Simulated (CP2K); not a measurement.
Settings test, CP2K on Hg₂SO

Simulated with CP2K 2026.2. This is a test of settings. The cell was built from a prototype and was relaxed with r2SCAN in plane waves (unnamed code). It may be hypothetical. All runs are without spin polarisation.

It is trigonal, R3m (No. 160); a = 3.907 Å, c = 19.586 Å in the conventional setting, 21.58 Å³ an atom. O has 4 Hg at 2.21–2.35 Å; S has 4 Hg at 2.52–2.53 Å; Hg has 3 O at 2.35 Å and 1 S at 2.52 Å; Hg has 1 O at 2.21 Å and 3 S at 2.53 Å.

The base run uses PBE in the DZVP-MOLOPT-SR basis.

```
&GLOBAL
 PROJECT run
 RUN_TYPE ENERGY_FORCE
 PRINT_LEVEL LOW
&END GLOBAL
&FORCE_EVAL
 METHOD QS
 STRESS_TENSOR ANALYTICAL
 &DFT
  BASIS_SET_FILE_NAME BASIS_MOLOPT
  POTENTIAL_FILE_NAME GTH_POTENTIALS
  &QS
   EXTRAPOLATION USE_GUESS
  &END QS
  &MGRID
   CUTOFF 500
   REL_CUTOFF 50
  &END MGRID
  &XC
   &XC_FUNCTIONAL PBE
   &END XC_FUNCTIONAL
  &END XC
  &KPOINTS
   SCHEME MONKHORST-PACK 5 5 5
   SYMMETRY F
   FULL_GRID F
  &END KPOINTS
  &SCF
   ADDED_MOS 10
   EPS_SCF 1e-6
   MAX_SCF 80
   &DIAGONALIZATION
   &END DIAGONALIZATION
   &MIXING
    METHOD BROYDEN_MIXING
    ALPHA 0.3
   &END MIXING
   &SMEAR
    METHOD FERMI_DIRAC
    ELECTRONIC_TEMPERATURE [K] 232
   &END SMEAR
   &PRINT
    &ITERATION_INFO
    &END ITERATION_INFO
   &END PRINT
  &END SCF
  &PRINT
   &BAND_STRUCTURE
    FILE_NAME bands.bs
    ADDED_MOS 6
    &KPOINT_SET
     UNITS B_VECTOR
     SPECIAL_POINT 0.00000000 0.00000000 0.00000000
     NPOINTS 0
    &END KPOINT_SET
    &KPOINT_SET
     UNITS B_VECTOR
     SPECIAL_POINT -0.50000000 -0.50000000 -0.50000000
     NPOINTS 0
    &END KPOINT_SET
    &KPOINT_SET
     UNITS B_VECTOR
     SPECIAL_POINT -0.50000000 -0.18656510 -0.81343490
     NPOINTS 0
    &END KPOINT_SET
    &KPOINT_SET
     UNITS B_VECTOR
     SPECIAL_POINT -0.18656510 0.18656510 -0.50000000
     NPOINTS 0
    &END KPOINT_SET
    &KPOINT_SET
     UNITS B_VECTOR
     SPECIAL_POINT 0.00000000 0.00000000 -0.50000000
     NPOINTS 0
    &END KPOINT_SET
    &KPOINT_SET
     UNITS B_VECTOR
     SPECIAL_POINT 0.00000000 0.34328255 -0.34328255
     NPOINTS 0
    &END KPOINT_SET
    &KPOINT_SET
     UNITS B_VECTOR
     SPECIAL_POINT -0.34328255 0.00000000 -0.65671745
     NPOINTS 0
    &END KPOINT_SET
    &KPOINT_SET
     UNITS B_VECTOR
     SPECIAL_POINT -0.50000000 0.00000000 -0.50000000
     NPOINTS 0
    &END KPOINT_SET
    &KPOINT_SET
     UNITS B_VECTOR
     SPECIAL_POINT -0.20000000 -0.20000000 -0.20000000
     NPOINTS 0
    &END KPOINT_SET
   &END BAND_STRUCTURE
  &END PRINT
 &END DFT
 &SUBSYS
  &CELL
   A 6.90744157 0.00000000 0.00000000
   B 5.80235312 3.74772561 0.00000000
   C 5.80235312 1.71093459 3.33438901
  &END CELL
  &COORD
   SCALED
   O 0.00002049 0.00002049 0.00002049
   S 0.50439064 0.50439064 0.50439064
   Hg 0.63283853 0.63283853 0.63283853
   Hg 0.11275035 0.11275035 0.11275035
  &END COORD
  &KIND O
   BASIS_SET DZVP-MOLOPT-SR-GTH
   POTENTIAL GTH-PBE
  &END KIND
  &KIND S
   BASIS_SET DZVP-MOLOPT-SR-GTH
   POTENTIAL GTH-PBE
  &END KIND
  &KIND Hg
   BASIS_SET DZVP-MOLOPT-SR-GTH
   POTENTIAL GTH-PBE
  &END KIND
 &END SUBSYS
 &PRINT
  &STRESS_TENSOR
  &END STRESS_TENSOR
  &FORCES
  &END FORCES
 &END PRINT
&END FORCE_EVAL
```

Command: `cp2k.psmp -i run.inp`. It took 34 s on 2 threads of Arm Neoverse V2, on a shared host, peak memory 0.71 GiB.

It converged with no gap (an overlap of 0.04 eV at the points read) and a pressure of 3.53 GPa (positive in compression). Pressures on CP2K's grid carry noise of some tenths of a GPa.

Each further run moved one setting: CUTOFF (density grid cutoff in Ry); ELECTRONIC_TEMPERATURE (smearing temperature in K); XC_FUNCTIONAL (functional, with the PBE potentials kept); KPOINTS (Monkhorst-Pack mesh); REL_CUTOFF (grid cutoff relative to the Gaussians, in Ry). Changes are from the base run, which isn't itself converged in every setting; energies of another Hamiltonian, functional, basis or charge aren't compared, and those at a high electronic temperature are mostly its entropy term. CP2K's gap is over the listed points.

| setting | how it ended | gap change (eV) | energy change (meV/atom) | pressure change (GPa) | time (s) |
| --- | --- | --- | --- | --- | --- |
| CUTOFF = 1000 | converged | 0.00 | 0.3 | -0.01 | 56 |
| ELECTRONIC_TEMPERATURE = 3000 | converged | 0.00 | -17.8 | 0.08 | 34 |
| XC_FUNCTIONAL = BLYP | converged | 0.00 | – | 4.27 | 33 |
| KPOINTS = 2x2x2 | converged | -0.01 | 170.4 | 0.89 | 33 |
| ELECTRONIC_TEMPERATURE = 50 | converged | 0.00 | 0.2 | 0.00 | 34 |
| REL_CUTOFF = 10 (poor on purpose) | converged | -0.01 | -754.7 | 13.98 | 27 |

CUTOFF = 1000 changes nothing that matters here. ELECTRONIC_TEMPERATURE = 50 changes nothing that matters here.

Spin-orbit coupling is left out, which matters wherever the heavy atoms make up the band edges.
